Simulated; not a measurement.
# A spherical jellium cluster from 6 to 13 electrons

Which level does each new electron take in a jellium sphere with rs = 3.88 bohr, and at which counts is the cluster hardest to charge further? Each count tries a few candidate levels and keeps the lowest. The background charge grows with the count, so each cluster is neutral; its cation and anion are computed too.

Program: a radial solver, version 2. Model: non-relativistic spin-polarised Kohn-Sham, PBE, spherically averaged shells. All values are calculated.

**1. The model**

| Property | Result |
| --- | --- |
| well | a jellium sphere with rs = 3.88 bohr |
| functional | PBE |
| levels | named by radial order: 1s, 1p, 1d, 2s, 1f and so on |
| units | hartree and bohr; summary energies in eV |
| configuration carried in | 1s2 1p(up 3, down 0) (N = 5, energy -0.309458) |

The runs follow, count by count.

**2. 6 electrons**

Trying: add 1p down. Settings of this run:

```ini
kind = jellium
xc = PBE
rs = 3.88  # bohr
electrons = 6
background = 6  # e
configuration = 1s2 1p(up 3, down 1)
```

Run with:

```sh
> python run_model.py task.json out
```

task.json names the series; the program runs every candidate in turn, and a move starts from the lowest state found so far. In the records, mag is the spin moment and err the last SCF error.

Results of the run (chosen fields of its result record, rounded):

```text
status: converged
energy_total [hartree]: -0.372189034
energy_kinetic [hartree]: 0.4073714
energy_external [hartree]: -5.935921
energy_hartree [hartree]: 2.889514
energy_xc [hartree]: -0.7967979
energy_background [hartree]: 3.063644
orbitals [level, occupation, hartree, mean radius in bohr]:
  - ["1s up", 1, -0.171496, 4.91662]
  - ["1p up", 3, -0.117922, 5.99182]
  - ["1s down", 1, -0.157605, 4.69007]
  - ["1p down", 1, -0.0990942, 6.00392]
r2_mean [bohr^2]: 35.2322
mag [bohr magneton]: 2
err: 1.8e-10
spill_out [electrons]: 1.284542
```

Trying: add 1d up. Changed: configuration = 1s2 1p(up 3, down 0) 1d(up 1, down 0).

Result:

```text
status: converged
energy_total [hartree]: -0.337835785
energy_kinetic [hartree]: 0.4581437
energy_external [hartree]: -5.890031
energy_hartree [hartree]: 2.846691
energy_xc [hartree]: -0.8162836
energy_background [hartree]: 3.063644
orbitals [level, occupation, hartree, mean radius in bohr]:
  - ["1s up", 1, -0.183601, 4.93215]
  - ["1p up", 3, -0.130347, 5.91993]
  - ["1d up", 1, -0.0655187, 7.04293]
  - ["1s down", 1, -0.156134, 4.35791]
r2_mean [bohr^2]: 36.53976
mag [bohr magneton]: 4
err: 4.6e-10
spill_out [electrons]: 1.385534
```

Trying: add 2s up. Changed: configuration = 1s2 1p(up 3, down 0) 2s(up 1, down 0).

Result:

```text
status: converged
energy_total [hartree]: -0.320375597
energy_kinetic [hartree]: 0.4232742
energy_external [hartree]: -5.816896
energy_hartree [hartree]: 2.791244
energy_xc [hartree]: -0.7816418
energy_background [hartree]: 3.063644
orbitals [level, occupation, hartree, mean radius in bohr]:
  - ["1s up", 1, -0.193349, 4.84297]
  - ["1p up", 3, -0.138154, 5.93726]
  - ["2s up", 1, -0.0580512, 7.589]
  - ["1s down", 1, -0.160516, 4.70571]
r2_mean [bohr^2]: 40.06045
mag [bohr magneton]: 4
err: 2.2e-10
spill_out [electrons]: 1.615711
```

Trying: move 1p up to 1p down. Changed: configuration = 1s2 1p(up 2, down 2).

Result:

```text
status: converged
energy_total [hartree]: -0.362953793
energy_kinetic [hartree]: 0.4048011
energy_external [hartree]: -5.929829
energy_hartree [hartree]: 2.883775
energy_xc [hartree]: -0.7853445
energy_background [hartree]: 3.063644
orbitals [level, occupation, hartree, mean radius in bohr]:
  - ["1s up", 1, -0.166183, 4.82318]
  - ["1p up", 2, -0.110613, 6.00265]
  - ["1s down", 1, -0.166183, 4.82318]
  - ["1p down", 2, -0.110613, 6.00265]
r2_mean [bohr^2]: 35.39486
mag [bohr magneton]: 0
err: 5.3e-10
spill_out [electrons]: 1.298531
```

The cation, at the same background. Changed: electrons = 5, configuration = 1s2 1p(up 3, down 0).

Result:

```text
status: converged
energy_total [hartree]: -0.218929983
energy_kinetic [hartree]: 0.3776795
energy_external [hartree]: -5.131798
energy_hartree [hartree]: 2.168336
energy_xc [hartree]: -0.6967911
energy_background [hartree]: 3.063644
orbitals [level, occupation, hartree, mean radius in bohr]:
  - ["1s up", 1, -0.304413, 4.71776]
  - ["1p up", 3, -0.246209, 5.61576]
  - ["1s down", 1, -0.27684, 4.2938]
r2_mean [bohr^2]: 30.00092
mag [bohr magneton]: 3
err: 6.8e-11
spill_out [electrons]: 0.7158743
```

The anion, at the same background (1s2 1p(up 3, down 2)): an occupied level came out unbound, so its energy isn't used.

| candidate | configuration | above the lowest (eV) |
| --- | --- | --- |
| add 1p down | 1s2 1p(up 3, down 1) | lowest |
| add 1d up | 1s2 1p(up 3, down 0) 1d(up 1, down 0) | 0.935 |
| add 2s up | 1s2 1p(up 3, down 0) 2s(up 1, down 0) | 1.41 |
| move 1p up to 1p down | 1s2 1p(up 2, down 2) | 0.251 |

Kept: 1s2 1p(up 3, down 1).

From the same record, its empty bound levels (hartree) and its density (bohr, e/bohr³):

```text
empty: [["1d up", -0.054787], ["2s up", -0.039318], ["1d down", -0.036788], ["2s down", -0.032369]]
r: [0.2374, 0.834, 1.431, 2.027, 2.624, 3.22, 3.817, 4.414, 5.01, 5.607, 6.204, 6.8, 7.397, 7.993, 8.59, 9.187, 9.783, 10.38, 10.98, 11.57]
n: [0.003635, 0.003782, 0.004058, 0.004396, 0.004703, 0.004876, 0.004826, 0.004506, 0.003931, 0.003179, 0.002369, 0.001623, 0.001028, 0.000614, 0.000353, 0.0001985, 0.0001102, 6.065e-05, 3.303e-05, 1.804e-05]
```

**3. N = 7**

Trying: add 1p down. Settings of this run:

```ini
kind = jellium
xc = PBE
rs = 3.88  # bohr
electrons = 7
background = 7  # e
configuration = 1s2 1p(up 3, down 2)
```

Results of the run (chosen fields of its result record, rounded):

```text
status: converged
energy_total [hartree]: -0.452406247
energy_kinetic [hartree]: 0.4599106
energy_external [hartree]: -7.712569
energy_hartree [hartree]: 3.77002
energy_xc [hartree]: -0.9308722
energy_background [hartree]: 3.961104
orbitals [level, occupation, hartree, mean radius in bohr]:
  - ["1s up", 1, -0.170404, 5.06622]
  - ["1p up", 3, -0.119945, 6.16615]
  - ["1s down", 1, -0.164308, 4.97794]
  - ["1p down", 2, -0.11213, 6.17302]
r2_mean [bohr^2]: 38.08189
mag [bohr magneton]: 1
err: 2.7e-10
spill_out [electrons]: 1.396002
```

Trying: add 1d up. Changed: configuration = 1s2 1p(up 3, down 1) 1d(up 1, down 0).

Result:

```text
status: converged
energy_total [hartree]: -0.408071281
energy_kinetic [hartree]: 0.5066334
energy_external [hartree]: -7.662998
energy_hartree [hartree]: 3.722957
energy_xc [hartree]: -0.9357673
energy_background [hartree]: 3.961104
orbitals [level, occupation, hartree, mean radius in bohr]:
  - ["1s up", 1, -0.181845, 5.1016]
  - ["1p up", 3, -0.132064, 6.12552]
  - ["1d up", 1, -0.0713697, 7.19081]
  - ["1s down", 1, -0.166004, 4.70297]
  - ["1p down", 1, -0.107849, 6.03038]
r2_mean [bohr^2]: 39.21997
mag [bohr magneton]: 3
err: 6.4e-10
spill_out [electrons]: 1.497173
```

Trying: add 2s up. Changed: configuration = 1s2 1p(up 3, down 1) 2s(up 1, down 0).

Result:

```text
status: converged
energy_total [hartree]: -0.390728598
energy_kinetic [hartree]: 0.4801595
energy_external [hartree]: -7.594187
energy_hartree [hartree]: 3.669852
energy_xc [hartree]: -0.9076575
energy_background [hartree]: 3.961104
orbitals [level, occupation, hartree, mean radius in bohr]:
  - ["1s up", 1, -0.189546, 5.00895]
  - ["1p up", 3, -0.137962, 6.14791]
  - ["2s up", 1, -0.0621649, 7.39114]
  - ["1s down", 1, -0.168206, 5.09326]
  - ["1p down", 1, -0.11827, 6.12313]
r2_mean [bohr^2]: 41.76156
mag [bohr magneton]: 3
err: 1.2e-09
spill_out [electrons]: 1.72335
```

The cation, at the same background. Changed: electrons = 6, configuration = 1s2 1p(up 3, down 1).

Result:

```text
status: converged
energy_total [hartree]: -0.284660801
energy_kinetic [hartree]: 0.4325366
energy_external [hartree]: -6.811877
energy_hartree [hartree]: 2.94957
energy_xc [hartree]: -0.8159952
energy_background [hartree]: 3.961104
orbitals [level, occupation, hartree, mean radius in bohr]:
  - ["1s up", 1, -0.298097, 4.88647]
  - ["1p up", 3, -0.243836, 5.83413]
  - ["1s down", 1, -0.283572, 4.66856]
  - ["1p down", 1, -0.224302, 5.8166]
r2_mean [bohr^2]: 33.4257
mag [bohr magneton]: 2
err: 1.5e-09
spill_out [electrons]: 0.8463885
```

The anion, at the same background. Changed: electrons = 8, configuration = 1s2 1p6.

Result:

```text
status: converged
energy_total [hartree]: -0.511744924
energy_kinetic [hartree]: 0.4707835
energy_external [hartree]: -8.523411
energy_hartree [hartree]: 4.617814
energy_xc [hartree]: -1.038036
energy_background [hartree]: 3.961104
orbitals [level, occupation, hartree, mean radius in bohr]:
  - ["1s up", 1, -0.0557679, 5.22447]
  - ["1p up", 3, -0.00847547, 6.57915]
  - ["1s down", 1, -0.0557679, 5.22447]
  - ["1p down", 3, -0.00847547, 6.57915]
r2_mean [bohr^2]: 43.90825
mag [bohr magneton]: 0
err: 1.3e-09
spill_out [electrons]: 2.134217
```

| candidate | configuration | above the lowest (eV) |
| --- | --- | --- |
| add 1p down | 1s2 1p(up 3, down 2) | lowest |
| add 1d up | 1s2 1p(up 3, down 1) 1d(up 1, down 0) | 1.21 |
| add 2s up | 1s2 1p(up 3, down 1) 2s(up 1, down 0) | 1.68 |

Lowest: 1s2 1p(up 3, down 2).

**4. Electron number 8**

Trying: add 1p down. Settings of this run:

```ini
kind = jellium
xc = PBE
rs = 3.88  # bohr
electrons = 8
background = 8  # e
configuration = 1s2 1p6
```

Results of the run (chosen fields of its result record, rounded):

```text
status: converged
energy_total [hartree]: -0.543879719
energy_kinetic [hartree]: 0.508792
energy_external [hartree]: -9.676605
energy_hartree [hartree]: 4.748107
energy_xc [hartree]: -1.072627
energy_background [hartree]: 4.948454
orbitals [level, occupation, hartree, mean radius in bohr]:
  - ["1s up", 1, -0.168365, 5.21825]
  - ["1p up", 3, -0.120807, 6.34024]
  - ["1s down", 1, -0.168365, 5.21825]
  - ["1p down", 3, -0.120807, 6.34024]
r2_mean [bohr^2]: 40.74426
mag [bohr magneton]: 0
err: 1.5e-09
spill_out [electrons]: 1.491561
```

Trying: add 1d up. Changed: configuration = 1s2 1p(up 3, down 2) 1d(up 1, down 0).

Result:

```text
status: converged
energy_total [hartree]: -0.493755086
energy_kinetic [hartree]: 0.552842
energy_external [hartree]: -9.625404
energy_hartree [hartree]: 4.698774
energy_xc [hartree]: -1.06842
energy_background [hartree]: 4.948454
orbitals [level, occupation, hartree, mean radius in bohr]:
  - ["1s up", 1, -0.179012, 5.26706]
  - ["1p up", 3, -0.132313, 6.31929]
  - ["1d up", 1, -0.0751957, 7.3459]
  - ["1s down", 1, -0.170844, 4.98393]
  - ["1p down", 2, -0.118831, 6.21389]
r2_mean [bohr^2]: 41.73412
mag [bohr magneton]: 2
err: 6.4e-10
spill_out [electrons]: 1.587967
```

Trying: add 1d down. Changed: configuration = 1s2 1p(up 3, down 2) 1d(up 0, down 1).

Result:

```text
status: converged
energy_total [hartree]: -0.487320759
energy_kinetic [hartree]: 0.5504265
energy_external [hartree]: -9.61923
energy_hartree [hartree]: 4.693105
energy_xc [hartree]: -1.060076
energy_background [hartree]: 4.948454
orbitals [level, occupation, hartree, mean radius in bohr]:
  - ["1s up", 1, -0.177531, 5.06689]
  - ["1p up", 3, -0.127106, 6.2085]
  - ["1s down", 1, -0.174095, 5.2224]
  - ["1p down", 2, -0.126624, 6.3535]
  - ["1d down", 1, -0.0701708, 7.42799]
r2_mean [bohr^2]: 41.88453
mag [bohr magneton]: 0
err: 6.1e-10
spill_out [electrons]: 1.601046
```

The cation, at the same background. Changed: electrons = 7, configuration = 1s2 1p(up 2, down 3).

Result:

```text
status: converged
energy_total [hartree]: -0.367876537
energy_kinetic [hartree]: 0.4844962
energy_external [hartree]: -8.686061
energy_hartree [hartree]: 3.835178
energy_xc [hartree]: -0.9499432
energy_background [hartree]: 4.948454
orbitals [level, occupation, hartree, mean radius in bohr]:
  - ["1s up", 1, -0.284924, 4.96216]
  - ["1p up", 2, -0.232339, 6.03009]
  - ["1s down", 1, -0.291238, 5.048]
  - ["1p down", 3, -0.240398, 6.03417]
r2_mean [bohr^2]: 36.45983
mag [bohr magneton]: -1
err: 1.5e-09
spill_out [electrons]: 0.9533626
```

The anion, at the same background. Changed: electrons = 9, configuration = 1s2 1p6 1d(up 0, down 1).

Result:

```text
status: not_converged
warnings: ["an occupied level is not bound"]
energy_total [hartree]: -0.561834687
energy_kinetic [hartree]: 0.5528083
energy_external [hartree]: -10.50661
energy_hartree [hartree]: 5.613282
energy_xc [hartree]: -1.169767
energy_background [hartree]: 4.948454
orbitals [level, occupation, hartree, mean radius in bohr]:
  - ["1s up", 1, -0.0673146, 5.20747]
  - ["1p up", 3, -0.0196928, 6.53321]
  - ["1s down", 1, -0.0688012, 5.41867]
  - ["1p down", 3, -0.0247347, 6.67021]
  - ["1d down", 1, 0.0259043, "-"]
r2_mean [bohr^2]: 47.96621
mag [bohr magneton]: -1
err: 3.4e-11
spill_out [electrons]: 2.327479
```

This run's numbers aren't usable.

| candidate | configuration | above the lowest (eV) |
| --- | --- | --- |
| add 1p down | 1s2 1p6 | lowest |
| add 1d up | 1s2 1p(up 3, down 2) 1d(up 1, down 0) | 1.36 |
| add 1d down | 1s2 1p(up 3, down 2) 1d(up 0, down 1) | 1.54 |

Lowest: 1s2 1p6.

**5. N = 9**

Trying: add 1d up. Settings of this run:

```ini
kind = jellium
xc = PBE
rs = 3.88  # bohr
electrons = 9
background = 9  # e
configuration = 1s2 1p6 1d(up 1, down 0)
```

Results of the run (chosen fields of its result record, rounded):

```text
status: converged
energy_total [hartree]: -0.5894817
energy_kinetic [hartree]: 0.5960022
energy_external [hartree]: -11.76578
energy_hartree [hartree]: 5.76693
energy_xc [hartree]: -1.208401
energy_background [hartree]: 6.021764
orbitals [level, occupation, hartree, mean radius in bohr]:
  - ["1s up", 1, -0.175833, 5.43189]
  - ["1p up", 3, -0.131933, 6.50775]
  - ["1d up", 1, -0.0780174, 7.50354]
  - ["1s down", 1, -0.173716, 5.21976]
  - ["1p down", 3, -0.126208, 6.3889]
r2_mean [bohr^2]: 44.16924
mag [bohr magneton]: 1
err: 1.1e-09
spill_out [electrons]: 1.669445
```

The cation, at the same background. Changed: electrons = 8, configuration = 1s2 1p6.

Result:

```text
status: converged
energy_total [hartree]: -0.462059256
energy_kinetic [hartree]: 0.5327073
energy_external [hartree]: -10.74226
energy_hartree [hartree]: 4.817326
energy_xc [hartree]: -1.091592
energy_background [hartree]: 6.021764
orbitals [level, occupation, hartree, mean radius in bohr]:
  - ["1s up", 1, -0.284504, 5.20683]
  - ["1p up", 3, -0.236726, 6.22549]
  - ["1s down", 1, -0.284504, 5.20683]
  - ["1p down", 3, -0.236726, 6.22549]
r2_mean [bohr^2]: 39.28231
mag [bohr magneton]: 0
err: 1.5e-09
spill_out [electrons]: 1.047793
```

The anion, at the same background (1s2 1p6 1d(up 2, down 0)): an occupied level came out unbound, so its energy isn't used.

Kept: 1s2 1p6 1d(up 1, down 0).

From the same record, its empty bound levels (hartree) and its density (bohr, e/bohr³):

```text
empty: [["2s up", -0.057337], ["1f up", -0.020666], ["1d down", -0.070375], ["2s down", -0.054694], ["1f down", -0.012805]]
r: [0.2658, 0.9338, 1.602, 2.27, 2.938, 3.606, 4.274, 4.942, 5.61, 6.278, 6.946, 7.614, 8.282, 8.95, 9.618, 10.29, 10.95, 11.62, 12.29, 12.96]
n: [0.00251, 0.002726, 0.003147, 0.003693, 0.004253, 0.004702, 0.004919, 0.004818, 0.004372, 0.003638, 0.002751, 0.001879, 0.001162, 0.0006642, 0.0003611, 0.0001902, 9.985e-05, 5.145e-05, 2.636e-05, 1.344e-05]
```

**6. N = 10**

Trying: add 1d up. Settings of this run:

```ini
kind = jellium
xc = PBE
rs = 3.88  # bohr
electrons = 10
background = 10  # e
configuration = 1s2 1p6 1d(up 2, down 0)
```

Results of the run (chosen fields of its result record, rounded):

```text
status: converged
energy_total [hartree]: -0.646110144
energy_kinetic [hartree]: 0.6807912
energy_external [hartree]: -14.03313
energy_hartree [hartree]: 6.880496
energy_xc [hartree]: -1.351983
energy_background [hartree]: 7.177715
orbitals [level, occupation, hartree, mean radius in bohr]:
  - ["1s up", 1, -0.180853, 5.62572]
  - ["1p up", 3, -0.139941, 6.66246]
  - ["1d up", 2, -0.0884326, 7.58557]
  - ["1s down", 1, -0.176961, 5.23068]
  - ["1p down", 3, -0.129688, 6.4495]
r2_mean [bohr^2]: 47.14174
mag [bohr magneton]: 2
err: 1.8e-09
spill_out [electrons]: 1.81251
```

Trying: add 1d down. Changed: configuration = 1s2 1p6 1d(up 1, down 1).

Result:

```text
status: converged
energy_total [hartree]: -0.639402989
energy_kinetic [hartree]: 0.6780632
energy_external [hartree]: -14.02818
energy_hartree [hartree]: 6.875771
energy_xc [hartree]: -1.342776
energy_background [hartree]: 7.177715
orbitals [level, occupation, hartree, mean radius in bohr]:
  - ["1s up", 1, -0.179582, 5.4338]
  - ["1p up", 3, -0.135723, 6.56949]
  - ["1d up", 1, -0.0828038, 7.56632]
  - ["1s down", 1, -0.179582, 5.4338]
  - ["1p down", 3, -0.135723, 6.56949]
  - ["1d down", 1, -0.0828038, 7.56632]
r2_mean [bohr^2]: 47.2313
mag [bohr magneton]: 0
err: 3.6e-10
spill_out [electrons]: 1.818863
```

Trying: add 2s up. Changed: configuration = 1s2 1p6 1d(up 1, down 0) 2s(up 1, down 0).

Result:

```text
status: converged
energy_total [hartree]: -0.626777804
energy_kinetic [hartree]: 0.6677655
energy_external [hartree]: -13.97496
energy_hartree [hartree]: 6.832822
energy_xc [hartree]: -1.330119
energy_background [hartree]: 7.177715
orbitals [level, occupation, hartree, mean radius in bohr]:
  - ["1s up", 1, -0.185746, 5.52015]
  - ["1p up", 3, -0.143277, 6.68692]
  - ["1d up", 1, -0.0921607, 7.64063]
  - ["2s up", 1, -0.0742386, 7.0211]
  - ["1s down", 1, -0.175623, 5.70127]
  - ["1p down", 3, -0.135925, 6.5704]
r2_mean [bohr^2]: 48.35362
mag [bohr magneton]: 2
err: 4.1e-10
spill_out [electrons]: 2.015234
```

Trying: move 1d up to 1d down: the same state as a run above.

The cation, at the same background. Changed: electrons = 9, configuration = 1s2 1p6 1d(up 1, down 0).

Result:

```text
status: converged
energy_total [hartree]: -0.508359144
energy_kinetic [hartree]: 0.6227386
energy_external [hartree]: -12.92547
energy_hartree [hartree]: 5.845733
energy_xc [hartree]: -1.229072
energy_background [hartree]: 7.177715
orbitals [level, occupation, hartree, mean radius in bohr]:
  - ["1s up", 1, -0.287512, 5.42832]
  - ["1p up", 3, -0.243576, 6.41645]
  - ["1d up", 1, -0.188001, 7.24602]
  - ["1s down", 1, -0.285073, 5.22128]
  - ["1p down", 3, -0.237569, 6.30567]
r2_mean [bohr^2]: 42.65243
mag [bohr magneton]: 1
err: 9.7e-10
spill_out [electrons]: 1.203225
```

The anion, at the same background (1s2 1p6 1d(up 3, down 0)): an occupied level came out unbound, so its energy isn't used.

| candidate | configuration | above the lowest (eV) |
| --- | --- | --- |
| add 1d up | 1s2 1p6 1d(up 2, down 0) | lowest |
| add 1d down | 1s2 1p6 1d(up 1, down 1) | 0.183 |
| add 2s up | 1s2 1p6 1d(up 1, down 0) 2s(up 1, down 0) | 0.526 |
| move 1d up to 1d down | 1s2 1p6 1d(up 1, down 1) | 0.183 |

Kept: 1s2 1p6 1d(up 2, down 0).

**7. Electron number 11**

Trying: add 1d up. Settings of this run:

```ini
kind = jellium
xc = PBE
rs = 3.88  # bohr
electrons = 11
background = 11  # e
configuration = 1s2 1p6 1d(up 3, down 0)
```

Results of the run (chosen fields of its result record, rounded):

```text
status: converged
energy_total [hartree]: -0.711798298
energy_kinetic [hartree]: 0.7621119
energy_external [hartree]: -16.46934
energy_hartree [hartree]: 8.082624
energy_xc [hartree]: -1.500643
energy_background [hartree]: 8.413448
orbitals [level, occupation, hartree, mean radius in bohr]:
  - ["1s up", 1, -0.18438, 5.80464]
  - ["1p up", 3, -0.14598, 6.80863]
  - ["1d up", 3, -0.0966285, 7.68125]
  - ["1s down", 1, -0.178925, 5.2446]
  - ["1p down", 3, -0.131952, 6.51668]
r2_mean [bohr^2]: 49.85724
mag [bohr magneton]: 3
err: 2e-10
spill_out [electrons]: 1.93148
```

Trying: add 1d down. Changed: configuration = 1s2 1p6 1d(up 2, down 1).

Result:

```text
status: converged
energy_total [hartree]: -0.69974704
energy_kinetic [hartree]: 0.7574762
energy_external [hartree]: -16.46061
energy_hartree [hartree]: 8.074358
energy_xc [hartree]: -1.484416
energy_background [hartree]: 8.413448
orbitals [level, occupation, hartree, mean radius in bohr]:
  - ["1s up", 1, -0.183579, 5.62714]
  - ["1p up", 3, -0.14268, 6.73265]
  - ["1d up", 2, -0.0922371, 7.66854]
  - ["1s down", 1, -0.181849, 5.44219]
  - ["1p down", 3, -0.138152, 6.63773]
  - ["1d down", 1, -0.0863113, 7.64113]
r2_mean [bohr^2]: 49.99331
mag [bohr magneton]: 1
err: 1.8e-09
spill_out [electrons]: 1.943432
```

Trying: add 2s up. Changed: configuration = 1s2 1p6 1d(up 2, down 0) 2s(up 1, down 0).

Result:

```text
status: converged
energy_total [hartree]: -0.690825056
energy_kinetic [hartree]: 0.7505044
energy_external [hartree]: -16.41497
energy_hartree [hartree]: 8.03713
energy_xc [hartree]: -1.476941
energy_background [hartree]: 8.413448
orbitals [level, occupation, hartree, mean radius in bohr]:
  - ["1s up", 1, -0.188989, 5.68531]
  - ["1p up", 3, -0.148955, 6.82974]
  - ["1d up", 2, -0.0999185, 7.72919]
  - ["2s up", 1, -0.0803877, 6.89109]
  - ["1s down", 1, -0.176192, 5.77236]
  - ["1p down", 3, -0.137452, 6.65798]
r2_mean [bohr^2]: 50.82733
mag [bohr magneton]: 3
err: 3.8e-10
spill_out [electrons]: 2.124921
```

The cation, at the same background. Changed: electrons = 10, configuration = 1s2 1p6 1d(up 2, down 0).

Result:

```text
status: converged
energy_total [hartree]: -0.566252137
energy_kinetic [hartree]: 0.7087254
energy_external [hartree]: -15.28049
energy_hartree [hartree]: 6.965528
energy_xc [hartree]: -1.373463
energy_background [hartree]: 8.413448
orbitals [level, occupation, hartree, mean radius in bohr]:
  - ["1s up", 1, -0.288936, 5.6269]
  - ["1p up", 3, -0.248081, 6.58839]
  - ["1d up", 2, -0.195356, 7.38169]
  - ["1s down", 1, -0.284552, 5.23913]
  - ["1p down", 3, -0.2374, 6.38675]
r2_mean [bohr^2]: 45.68151
mag [bohr magneton]: 2
err: 9.6e-10
spill_out [electrons]: 1.333167
```

The anion, at the same background. Changed: electrons = 12, configuration = 1s2 1p6 1d(up 4, down 0).

Result:

```text
status: converged
energy_total [hartree]: -0.761639253
energy_kinetic [hartree]: 0.7982417
energy_external [hartree]: -17.5699
energy_hartree [hartree]: 9.213553
energy_xc [hartree]: -1.616984
energy_background [hartree]: 8.413448
orbitals [level, occupation, hartree, mean radius in bohr]:
  - ["1s up", 1, -0.0871982, 5.95112]
  - ["1p up", 3, -0.050647, 7.02551]
  - ["1d up", 4, -0.00436864, 8.05527]
  - ["1s down", 1, -0.0813213, 5.23426]
  - ["1p down", 3, -0.0342988, 6.64456]
r2_mean [bohr^2]: 54.81405
mag [bohr magneton]: 4
err: 8.5e-10
spill_out [electrons]: 2.686471
```

| candidate | configuration | above the lowest (eV) |
| --- | --- | --- |
| add 1d up | 1s2 1p6 1d(up 3, down 0) | lowest |
| add 1d down | 1s2 1p6 1d(up 2, down 1) | 0.328 |
| add 2s up | 1s2 1p6 1d(up 2, down 0) 2s(up 1, down 0) | 0.571 |

The series goes on from 1s2 1p6 1d(up 3, down 0).

[end of part 1 of 2]
